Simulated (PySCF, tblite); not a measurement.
# C4H8O3: Lewis adducts, NMR shifts, part 2 of 3

tblite 0.8.0 and PySCF 2.14.0. Atoms count from 0.

## 10. Harmonic vibrations (C₄H₉O₃−): PBE0-D3(BJ)/ma-def2-SVP

Job settings and geometry (Å):

```
{"job": {"xc": "PBE0", "basis": "ma-def2-SVP", "d3": "d3bj", "grid": 2, "kind": "hessian"}, "charge": -1, "multiplicity": 1}
C      2.560702    -0.279585    -0.186414
O      1.302585    -0.562941     0.315209
C      0.267024     0.312116    -0.275098
O      0.537383     1.590767    -0.212221
C     -1.040644    -0.019680     0.538565
C     -2.201162    -0.368908    -0.381590
O     -1.319339     1.120564     1.294309
H      2.642570    -0.516900    -1.273203
H      2.815749     0.789754    -0.063465
H      3.300345    -0.897159     0.352564
H     -0.826708    -0.880429     1.202125
H     -3.129206    -0.517552     0.194938
H     -2.371633     0.449945    -1.100387
H     -1.989730    -1.291452    -0.949730
H     -0.604328     1.724702     0.895217
H      0.165590    -0.088742    -1.328991
```

Standard output:

```text
coarse grid: 13184 points
cycle   1  E = -382.5427740069  dE =  7.753e-01  |g| = 1.054e+00  |ddm| = 4.326e+00
cycle   2  E = -381.5334780157  dE =  1.009e+00  |g| = 2.314e+00  |ddm| = 1.203e+02
cycle   3  E = -382.7413278106  dE = -1.208e+00  |g| = 4.054e-01  |ddm| = 1.195e+02
cycle   4  E = -382.7717754903  dE = -3.045e-02  |g| = 1.738e-01  |ddm| = 1.130e+00
cycle   5  E = -382.7769197851  dE = -5.144e-03  |g| = 5.098e-02  |ddm| = 4.950e-01
cycle   6  E = -382.7774403962  dE = -5.206e-04  |g| = 1.318e-02  |ddm| = 1.180e-01
cycle   7  E = -382.7774782090  dE = -3.781e-05  |g| = 2.887e-03  |ddm| = 3.613e-02
cycle   8  E = -382.7774797688  dE = -1.560e-06  |g| = 1.444e-03  |ddm| = 1.658e-02
final grid: 126808 points
cycle   9  E = -382.8485953112  dE = -2.997e-05  |g| = 1.301e-02  |ddm| = 1.398e-01
cycle  10  E = -382.8485540495  dE =  4.126e-05  |g| = 1.967e-02  |ddm| = 4.643e-02
cycle  11  E = -382.8486283147  dE = -7.427e-05  |g| = 1.302e-03  |ddm| = 3.785e-02
cycle  12  E = -382.8486286846  dE = -3.700e-07  |g| = 2.917e-04  |ddm| = 3.391e-03
cycle  13  E = -382.8486286955  dE = -1.087e-08  |g| = 1.781e-04  |ddm| = 1.223e-03
cycle  14  E = -382.8486287017  dE = -6.239e-09  |g| = 2.488e-05  |ddm| = 3.144e-04
cycle  15  E = -382.8486287019  dE = -1.505e-10  |g| = 3.887e-06  |ddm| = 7.631e-05
cycle  16  E = -382.8486287019  dE = -5.002e-12  |g| = 1.520e-06  |ddm| = 1.985e-05
converged SCF energy = -382.8486287019

mode    cm-1
  1      45.5
  2     118.9
  3     172.2
  4     218.4
  5     258.8
  6     308.7
  7     352.7
  8     408.3
  9     494.3
 10     574.5
 11     724.1
 12     825.9
 13     894.2
 14     922.0
 15     934.4
 16    1050.0
 17    1118.8
 18    1158.8
 19    1173.4
 20    1181.3
 21    1193.4
 22    1236.7
 23    1274.7
 24    1333.9
 25    1343.1
 26    1365.6
 27    1378.6
 28    1422.5
 29    1443.7
 30    1444.6
 31    1460.8
 32    1486.8
 33    1544.6
 34    2721.5
 35    2924.8
 36    2943.9
 37    3013.6
 38    3026.9
 39    3037.8
 40    3091.5
 41    3119.0
 42    3127.7
ZPE 346.144  H(298)-E 369.656  G(298)-E 262.002 kJ/mol  S 361.07 J/(mol K)
```

Wall time 12 min (1 thread of Arm Neoverse V1, shared host); peak memory 2.5 GiB.

Zero-point energy 346.14 kJ/mol (xTB gave 331.87).

## 11. Single point (C4H9O3−): wB97X-D3(BJ)/ma-def2-SVP

Geometry: PBE0-D3(BJ)/ma-def2-SVP.

The job, as its differences from that of step 10:

```diff
@@ -1,2 +1,2 @@
-{"job": {"xc": "PBE0", "basis": "ma-def2-SVP", "d3": "d3bj", "grid": 2, "kind": "hessian"}, "charge": -1, "multiplicity": 1}
+{"job": {"kind": "sp", "xc": "wB97X", "basis": "ma-def2-SVP", "d3": "d3bj", "grid": 2}, "charge": -1, "multiplicity": 1}
 C      2.560702    -0.279585    -0.186414
```

Standard output:

```text
coarse grid: 13184 points
cycle   1  E = -383.0794408843  dE =  9.652e-01  |g| = 1.075e+00  |ddm| = 4.196e+00
cycle   2  E = -383.0299826648  dE =  4.946e-02  |g| = 1.256e+00  |ddm| = 4.882e+00
cycle   3  E = -383.3154889981  dE = -2.855e-01  |g| = 8.781e-02  |ddm| = 3.377e+00
cycle   4  E = -383.3164765335  dE = -9.875e-04  |g| = 6.103e-02  |ddm| = 1.868e-01
cycle   5  E = -383.3171781325  dE = -7.016e-04  |g| = 1.097e-02  |ddm| = 1.108e-01
cycle   6  E = -383.3172055366  dE = -2.740e-05  |g| = 2.821e-03  |ddm| = 2.959e-02
cycle   7  E = -383.3172079135  dE = -2.377e-06  |g| = 6.463e-04  |ddm| = 9.174e-03
final grid: 126808 points
cycle   8  E = -383.3931139307  dE = -3.357e-05  |g| = 8.415e-03  |ddm| = 5.448e-02
cycle   9  E = -383.3931120830  dE =  1.848e-06  |g| = 9.332e-03  |ddm| = 2.026e-02
cycle  10  E = -383.3931272947  dE = -1.521e-05  |g| = 2.639e-04  |ddm| = 1.139e-02
cycle  11  E = -383.3931273221  dE = -2.744e-08  |g| = 1.532e-04  |ddm| = 1.274e-03
cycle  12  E = -383.3931273282  dE = -6.144e-09  |g| = 3.659e-05  |ddm| = 3.306e-04
converged SCF energy = -383.3931273282
```

Wall time 8.4 s (1 thread of Arm Neoverse V1, shared host); peak memory 0.89 GiB.

## 12. Single point (C4H9O3−): wB97X-D3(BJ)/ma-def2-SVP in methanol

Geometry: PBE0-D3(BJ)/ma-def2-SVP.

The job, as its differences from that of step 11:

```diff
@@ -1,2 +1,2 @@
-{"job": {"kind": "sp", "xc": "wB97X", "basis": "ma-def2-SVP", "d3": "d3bj", "grid": 2}, "charge": -1, "multiplicity": 1}
+{"job": {"kind": "sp", "xc": "wB97X", "basis": "ma-def2-SVP", "d3": "d3bj", "grid": 2, "solvent": "methanol"}, "charge": -1, "multiplicity": 1}
 C      2.560702    -0.279585    -0.186414
```

Standard output:

```text
final grid: 126808 points
cycle   1  E = -383.4876877088  dE = -3.627e-03  |g| = 3.515e-02  |ddm| = 9.423e-01
cycle   2  E = -383.4880344421  dE = -3.467e-04  |g| = 2.887e-02  |ddm| = 2.061e-01
cycle   3  E = -383.4882047658  dE = -1.703e-04  |g| = 6.834e-03  |ddm| = 5.980e-02
cycle   4  E = -383.4882298114  dE = -2.505e-05  |g| = 3.492e-03  |ddm| = 4.673e-02
cycle   5  E = -383.4882337218  dE = -3.910e-06  |g| = 7.893e-04  |ddm| = 1.469e-02
cycle   6  E = -383.4882339216  dE = -1.998e-07  |g| = 3.476e-04  |ddm| = 2.636e-03
cycle   7  E = -383.4882339647  dE = -4.307e-08  |g| = 8.379e-05  |ddm| = 1.341e-03
cycle   8  E = -383.4882339699  dE = -5.211e-09  |g| = 2.521e-05  |ddm| = 6.580e-04
converged SCF energy = -383.4882339699
```

It took 9.2 s on 1 thread of Arm Neoverse V1, shared host; peak memory 1 GiB.

## 13. Single point (C4H8O3): wB97X-D3(BJ)/ma-def2-SVP in methanol

Geometry: PBE0-D3(BJ)/ma-def2-SVP.

Job settings and geometry (Å):

```
{"job": {"kind": "sp", "xc": "wB97X", "basis": "ma-def2-SVP", "d3": "d3bj", "grid": 2, "solvent": "methanol"}, "charge": 0, "multiplicity": 1}
C      2.390769    -0.487132    -0.436134
O      1.041387    -0.631410    -0.013104
C      0.356143     0.484601     0.189932
O      0.806740     1.595434     0.038016
C     -1.066779     0.234682     0.654431
C     -1.850578    -0.620344    -0.330724
O     -1.699083     1.459349     0.872156
H      2.437649     0.019083    -1.410924
H      2.965016     0.097968     0.296231
H      2.794473    -1.502459    -0.514974
H     -0.980059    -0.316632     1.612838
H     -2.878444    -0.740385     0.038628
H     -1.895474    -0.132515    -1.315849
H     -1.394011    -1.613865    -0.440521
H     -1.047575     2.151704     0.682691
```

Standard output:

```text
final grid: 121432 points
cycle   1  E = -382.7874828361  dE = -8.545e-04  |g| = 2.429e-02  |ddm| = 3.243e-01
cycle   2  E = -382.7875286277  dE = -4.579e-05  |g| = 2.545e-02  |ddm| = 8.660e-02
cycle   3  E = -382.7876478082  dE = -1.192e-04  |g| = 3.987e-03  |ddm| = 2.861e-02
cycle   4  E = -382.7876545540  dE = -6.746e-06  |g| = 2.092e-03  |ddm| = 2.159e-02
cycle   5  E = -382.7876558009  dE = -1.247e-06  |g| = 4.618e-04  |ddm| = 5.635e-03
cycle   6  E = -382.7876558718  dE = -7.084e-08  |g| = 1.324e-04  |ddm| = 1.424e-03
cycle   7  E = -382.7876558802  dE = -8.421e-09  |g| = 4.516e-05  |ddm| = 5.485e-04
converged SCF energy = -382.7876558802
```

Wall time 7.4 s (1 thread of Arm Neoverse V1, shared host); peak memory 1 GiB.

## 14. Relaxing the molecule with GFN2-xTB

This step treats C₄H₈FO₃−, `CO[C@]([O-])(F)[C@H](C)O`.

Job settings and geometry (Å):

```
{"job": {"kind": "relax", "xc": "GFN2-xTB", "basis": "xTB"}, "charge": -1, "multiplicity": 1}
C      2.407000    -0.493200    -0.441400
O      1.030700    -0.622800    -0.036100
C      0.373600     0.477000     0.193100
O      0.804200     1.610100     0.017400
C     -1.070000     0.230800     0.665800
C     -1.861600    -0.622100    -0.339500
O     -1.698700     1.465200     0.861100
H      2.449100     0.028100    -1.405900
H      2.974000     0.091100     0.295000
H      2.785100    -1.505100    -0.509700
H     -0.987000    -0.320600     1.606000
H     -2.886900    -0.747100     0.038500
H     -1.906600    -0.130200    -1.299300
H     -1.386600    -1.615800    -0.449400
H     -1.055000     2.168600     0.683200
F      0.674900     0.581100     1.533300
```

Standard output:

```text
step      E/eV     max force
  0    -807.97342   11.460
  1    -810.20996    3.882
  2    -810.75261    2.049
  3    -811.00957    1.113
  4    -811.09769    0.739
  5    -811.14038    0.538
  6    -811.17050    0.567
  7    -811.19537    0.466
  8    -811.20865    0.341
  9    -811.21828    0.321
 10    -811.23082    0.396
 11    -811.24514    0.485
 12    -811.25853    0.365
 13    -811.26854    0.250
 14    -811.27647    0.220
 15    -811.28432    0.349
 16    -811.29197    0.318
 17    -811.29706    0.156
 18    -811.30018    0.138
 19    -811.30268    0.144
 20    -811.30472    0.136
 21    -811.30601    0.079
 22    -811.30673    0.068
 23    -811.30730    0.087
 24    -811.30790    0.082
 25    -811.30842    0.051
 26    -811.30888    0.061
 27    -811.30940    0.070
 28    -811.31014    0.106
 29    -811.31116    0.106
 30    -811.31231    0.079
 31    -811.31333    0.073
 32    -811.31416    0.075
 33    -811.31492    0.066
 34    -811.31574    0.080
 35    -811.31667    0.096
 36    -811.31781    0.106
 37    -811.31918    0.133
 38    -811.32067    0.113
 39    -811.32200    0.083
 40    -811.32306    0.081
 41    -811.32394    0.108
 42    -811.32463    0.089
 43    -811.32502    0.040
 44    -811.32521    0.029
 45    -811.32535    0.034
 46    -811.32555    0.046
 47    -811.32583    0.044
 48    -811.32615    0.058
 49    -811.32646    0.051
 50    -811.32683    0.070
 51    -811.32735    0.071
 52    -811.32827    0.068
 53    -811.32899    0.075
 54    -811.32993    0.105
 55    -811.33086    0.103
 56    -811.33189    0.076
 57    -811.33275    0.065
 58    -811.33328    0.071
 59    -811.33341    0.081
 60    -811.33389    0.061
 61    -811.33421    0.049
 62    -811.33465    0.052
 63    -811.33495    0.051
 64    -811.33538    0.047
 65    -811.33597    0.055
 66    -811.33672    0.067
 67    -811.33730    0.073
 68    -811.33780    0.075
 69    -811.33828    0.104
 70    -811.33782    0.158
 71    -811.33934    0.055
 72    -811.33968    0.046
 73    -811.34030    0.040
 74    -811.34053    0.043
 75    -811.34094    0.043
 76    -811.34114    0.031
 77    -811.34135    0.032
 78    -811.34154    0.030
 79    -811.34175    0.027
 80    -811.34186    0.022
 81    -811.34195    0.021
 82    -811.34203    0.022
 83    -811.34215    0.024
 84    -811.34227    0.030
 85    -811.34236    0.032
 86    -811.34245    0.025
 87    -811.34255    0.022
 88    -811.34267    0.030
 89    -811.34276    0.024
 90    -811.34283    0.016
 91    -811.34288    0.018
 92    -811.34299    0.026
 93    -811.34316    0.036
 94    -811.34339    0.038
 95    -811.34364    0.037
 96    -811.34387    0.039
 97    -811.34409    0.039
 98    -811.34430    0.032
 99    -811.34435    0.043
100    -811.34451    0.027
101    -811.34456    0.015
102    -811.34460    0.008
```

Along the way: (not every step is listed)

```
step  energy from step 0 (eV)  largest force (eV/Å)
   0                   0.0000               11.4596
   1                  -2.2365                3.8818
   2                  -2.7792                2.0487
   3                  -3.0362                1.1125
   4                  -3.1243                0.7387
   5                  -3.1670                0.5375
   6                  -3.1971                0.5669
   7                  -3.2219                0.4662
   8                  -3.2352                0.3407
  16                  -3.3185                0.3180
  24                  -3.3345                0.0816
  32                  -3.3407                0.0755
  40                  -3.3496                0.0814
  48                  -3.3527                0.0585
  56                  -3.3585                0.0762
  64                  -3.3620                0.0473
  72                  -3.3663                0.0465
  80                  -3.3684                0.0221
  88                  -3.3692                0.0302
  96                  -3.3705                0.0393
  97                  -3.3707                0.0385
  98                  -3.3709                0.0324
  99                  -3.3709                0.0426
 100                  -3.3711                0.0275
 101                  -3.3711                0.0149
 102                  -3.3712                0.0081
```

Close pairs (by a distance rule), those that changed most:

```csv
bond,before (Å),after (Å),change (Å)
C2–F15,1.378,1.559,+0.181
O1–C2,1.301,1.411,+0.110
C0–O1,1.441,1.403,-0.037
C2–C4,1.539,1.569,+0.030
O6–H14,0.970,0.999,+0.029
C2–O3,1.225,1.252,+0.027
C5–H13,1.107,1.086,-0.021
C0–H9,1.082,1.092,+0.010
```

The end geometry stands in the next job.

## 15. Harmonic vibrations with GFN2-xTB

Job settings and geometry (Å):

```
{"job": {"kind": "ir", "xc": "GFN2-xTB", "basis": "xTB"}, "charge": -1, "multiplicity": 1}
C      2.280899    -0.460013    -0.498936
O      0.946055    -0.634829    -0.102882
C      0.390934     0.535100     0.457823
O      0.644515     1.643022    -0.066548
C     -1.135260     0.289699     0.726777
C     -1.731492    -0.712268    -0.261121
O     -1.741547     1.546953     0.586919
H      2.397104     0.523482    -0.967362
H      2.954651    -0.524033     0.364606
H      2.516230    -1.252208    -1.213394
H     -1.272846    -0.072577     1.753906
H     -2.807751    -0.783059    -0.101607
H     -1.546064    -0.370760    -1.277018
H     -1.272735    -1.686823    -0.124914
H     -0.971349     2.082070     0.242253
F      0.994854     0.471445     1.893646
```

Standard output:

```text
mode    cm-1     km/mol
  1      41.7      0.41
  2     102.2      5.95
  3     112.2      1.79
  4     190.9      1.31
  5     210.2      1.73
  6     272.0      5.42
  7     310.1      4.66
  8     371.1    112.62
  9     391.5     24.67
 10     421.5     61.44
 11     460.0     32.17
 12     489.0      3.86
 13     617.1     29.23
 14     705.3      1.31
 15     760.9    253.91
 16     825.4    138.02
 17     948.5      7.66
 18     980.1    237.01
 19    1053.6    114.14
 20    1067.2    106.33
 21    1106.0     34.63
 22    1140.7     15.46
 23    1142.8     35.26
 24    1166.7     49.77
 25    1210.1     26.99
 26    1313.4      7.17
 27    1361.3    206.99
 28    1377.1      2.04
 29    1378.4    121.40
 30    1462.7      8.49
 31    1483.9      7.34
 32    1492.5      9.90
 33    1496.4      2.15
 34    1507.2    323.47
 35    2870.9    428.20
 36    2891.7     17.46
 37    2893.1    134.67
 38    2924.9     32.77
 39    2953.0     85.81
 40    2985.6     88.60
 41    3028.5     42.96
 42    3045.8     40.80
ZPE 314.398  H(298)-E 341.225  G(298)-E 226.375 kJ/mol  S 385.21 J/(mol K)
```

Which atoms move in the most intense modes:

| cm⁻¹ | km/mol | atoms |
| --- | --- | --- |
| 761 | 253.9 | H14 36 %, C2 24 %, O3 12 %, C4 12 % |
| 825 | 138.0 | C2 23 %, O3 20 %, O1 17 % |
| 980 | 237.0 | C2 66 %, H11 10 % |
| 1361 | 207.0 | H14 31 % |
| 1378 | 121.4 | H14 23 %, H11 11 % |
| 1507 | 323.5 | C2 48 %, O3 26 %, H14 14 % |
| 2871 | 428.2 | H14 89 % |
| 2893 | 134.7 | H8 64 %, H10 22 % |

## 16. Geometry optimisation at PBE0-D3(BJ)/ma-def2-SVP

This step treats C4H8FO3−, `CO[C@]([O-])(F)[C@H](C)O`.

The job, as its differences from that of step 15:

```diff
@@ -1,2 +1,2 @@
-{"job": {"kind": "ir", "xc": "GFN2-xTB", "basis": "xTB"}, "charge": -1, "multiplicity": 1}
+{"job": {"xc": "PBE0", "basis": "ma-def2-SVP", "d3": "d3bj", "grid": 1, "kind": "geom"}, "charge": -1, "multiplicity": 1}
 C      2.280899    -0.460013    -0.498936
```

Standard output:

```text
step   0  E = -481.96318338  max force = 0.020264
step   1  E = -481.96504548  max force = 0.003341
step   2  E = -481.96513658  max force = 0.003384
step   3  E = -481.96529815  max force = 0.001281
step   4  E = -481.96537319  max force = 0.000631
step   5  E = -481.96541572  max force = 0.000527
step   6  E = -481.96542359  max force = 0.000209
optimisation converged
```

Run time: 95 s. Hardware: 1 thread of Arm Neoverse V1, shared host; peak memory 0.86 GiB.

The steps of the relaxation:

```csv
step,energy from step 0 (eV),largest force component (eV/Å)
0,0.0000,1.0420
1,-0.0507,0.1718
2,-0.0531,0.1740
3,-0.0575,0.0659
4,-0.0596,0.0324
5,-0.0607,0.0271
6,-0.0610,0.0107
```

Distances of close pairs at the start and the end, largest changes first:

```
  bond  before (Å)  after (Å)  change (Å)
C2–F15       1.559      1.510      -0.049
C5–H13       1.086      1.100      +0.014
 C2–O3       1.252      1.266      +0.014
C5–H12       1.088      1.102      +0.014
C5–H11       1.090      1.103      +0.012
 C2–C4       1.569      1.559      -0.010
O6–H14       0.999      0.989      -0.010
 C0–H9       1.092      1.102      +0.010
```

The next job starts from the end point, and lists it.

```
                         at the end point                value
  point group (found at 0.08 Å tolerance)                   C1
rotational constants (GHz, main isotopes)  3.056, 1.673, 1.402
```

## 17. Harmonic vibrations (C₄H₈FO₃−): PBE0-D3(BJ)/ma-def2-SVP

Job settings and geometry (Å):

```
{"job": {"xc": "PBE0", "basis": "ma-def2-SVP", "d3": "d3bj", "grid": 2, "kind": "hessian"}, "charge": -1, "multiplicity": 1}
C      2.283977    -0.525689    -0.472080
O      0.974832    -0.680781    -0.020085
C      0.401773     0.512271     0.492597
O      0.628514     1.586710    -0.137534
C     -1.112131     0.246141     0.750222
C     -1.752882    -0.580251    -0.355559
O     -1.713520     1.515413     0.824638
H      2.362638     0.309747    -1.189875
H      2.984169    -0.326804     0.361717
H      2.576734    -1.467278    -0.965199
H     -1.228222    -0.270295     1.719424
H     -2.844055    -0.620337    -0.202641
H     -1.555839    -0.111020    -1.332829
H     -1.348706    -1.603189    -0.376460
H     -1.004192     2.065988     0.410688
F      0.999224     0.569112     1.877786
```

Standard output:

```text
coarse grid: 13648 points
cycle   1  E = -481.6310121005  dE =  9.232e-01  |g| = 1.130e+00  |ddm| = 4.433e+00
cycle   2  E = -481.2688094740  dE =  3.622e-01  |g| = 1.804e+00  |ddm| = 6.021e+00
cycle   3  E = -481.8721083249  dE = -6.033e-01  |g| = 2.130e-01  |ddm| = 4.734e+00
cycle   4  E = -481.8798193420  dE = -7.711e-03  |g| = 8.995e-02  |ddm| = 4.513e-01
cycle   5  E = -481.8811959786  dE = -1.377e-03  |g| = 1.965e-02  |ddm| = 1.264e-01
cycle   6  E = -481.8812758976  dE = -7.992e-05  |g| = 5.703e-03  |ddm| = 3.093e-02
cycle   7  E = -481.8812829350  dE = -7.037e-06  |g| = 1.380e-03  |ddm| = 1.062e-02
final grid: 133040 points
cycle   8  E = -481.9653426948  dE = -3.727e-05  |g| = 1.230e-02  |ddm| = 8.513e-02
cycle   9  E = -481.9653096183  dE =  3.308e-05  |g| = 1.816e-02  |ddm| = 3.485e-02
cycle  10  E = -481.9653720059  dE = -6.239e-05  |g| = 1.318e-03  |ddm| = 2.182e-02
cycle  11  E = -481.9653723403  dE = -3.344e-07  |g| = 3.190e-04  |ddm| = 1.999e-03
cycle  12  E = -481.9653723545  dE = -1.416e-08  |g| = 1.585e-04  |ddm| = 6.553e-04
cycle  13  E = -481.9653723595  dE = -4.982e-09  |g| = 2.167e-05  |ddm| = 2.316e-04
cycle  14  E = -481.9653723595  dE = -7.299e-11  |g| = 1.202e-05  |ddm| = 6.080e-05
cycle  15  E = -481.9653723596  dE = -2.603e-11  |g| = 1.848e-06  |ddm| = 1.987e-05
converged SCF energy = -481.9653723596

mode    cm-1
  1      63.6
  2      90.3
  3     129.2
  4     204.5
  5     243.4
  6     279.3
  7     337.4
  8     377.7
  9     413.2
 10     463.4
 11     487.8
 12     518.7
 13     655.5
 14     716.3
 15     778.2
 16     866.1
 17     937.5
 18    1028.8
 19    1092.2
 20    1129.4
 21    1160.1
 22    1172.1
 23    1174.7
 24    1200.7
 25    1257.8
 26    1340.6
 27    1370.6
 28    1416.1
 29    1438.9
 30    1447.4
 31    1453.2
 32    1479.4
 33    1490.7
 34    1533.6
 35    3004.7
 36    3039.3
 37    3055.0
 38    3082.0
 39    3113.8
 40    3130.9
 41    3154.7
 42    3420.8
ZPE 327.475  H(298)-E 353.391  G(298)-E 240.495 kJ/mol  S 378.65 J/(mol K)
```

It took 16 min on 1 thread of Arm Neoverse V1, shared host; peak memory 2.9 GiB.

Zero-point energy 327.48 kJ/mol (xTB gave 314.40).

## 18. Single point (C4H8FO3−): wB97X-D3(BJ)/ma-def2-SVP

Geometry: PBE0-D3(BJ)/ma-def2-SVP.

The job, as its differences from that of step 17:

```diff
@@ -1,2 +1,2 @@
-{"job": {"xc": "PBE0", "basis": "ma-def2-SVP", "d3": "d3bj", "grid": 2, "kind": "hessian"}, "charge": -1, "multiplicity": 1}
+{"job": {"kind": "sp", "xc": "wB97X", "basis": "ma-def2-SVP", "d3": "d3bj", "grid": 2}, "charge": -1, "multiplicity": 1}
 C      2.283977    -0.525689    -0.472080
```

Standard output:

```text
coarse grid: 13648 points
cycle   1  E = -482.2431919813  dE =  1.116e+00  |g| = 1.173e+00  |ddm| = 4.308e+00
cycle   2  E = -482.2176821498  dE =  2.551e-02  |g| = 1.313e+00  |ddm| = 3.000e+00
cycle   3  E = -482.5104477461  dE = -2.928e-01  |g| = 8.671e-02  |ddm| = 1.600e+00
cycle   4  E = -482.5114325114  dE = -9.848e-04  |g| = 5.962e-02  |ddm| = 1.981e-01
cycle   5  E = -482.5120947544  dE = -6.622e-04  |g| = 1.004e-02  |ddm| = 7.945e-02
cycle   6  E = -482.5121176230  dE = -2.287e-05  |g| = 3.337e-03  |ddm| = 2.516e-02
cycle   7  E = -482.5121203881  dE = -2.765e-06  |g| = 1.017e-03  |ddm| = 7.588e-03
final grid: 133040 points
cycle   8  E = -482.6043939961  dE = -3.988e-05  |g| = 8.336e-03  |ddm| = 5.214e-02
cycle   9  E = -482.6043918806  dE =  2.116e-06  |g| = 9.375e-03  |ddm| = 1.662e-02
cycle  10  E = -482.6044068176  dE = -1.494e-05  |g| = 5.117e-04  |ddm| = 8.417e-03
cycle  11  E = -482.6044068563  dE = -3.862e-08  |g| = 3.577e-04  |ddm| = 1.122e-03
cycle  12  E = -482.6044068812  dE = -2.494e-08  |g| = 5.968e-05  |ddm| = 6.482e-04
cycle  13  E = -482.6044068821  dE = -9.218e-10  |g| = 1.900e-05  |ddm| = 1.499e-04
converged SCF energy = -482.6044068821
```

It took 12 s on 1 thread of Arm Neoverse V1, shared host; peak memory 0.93 GiB.

[end of part 2 of 3]
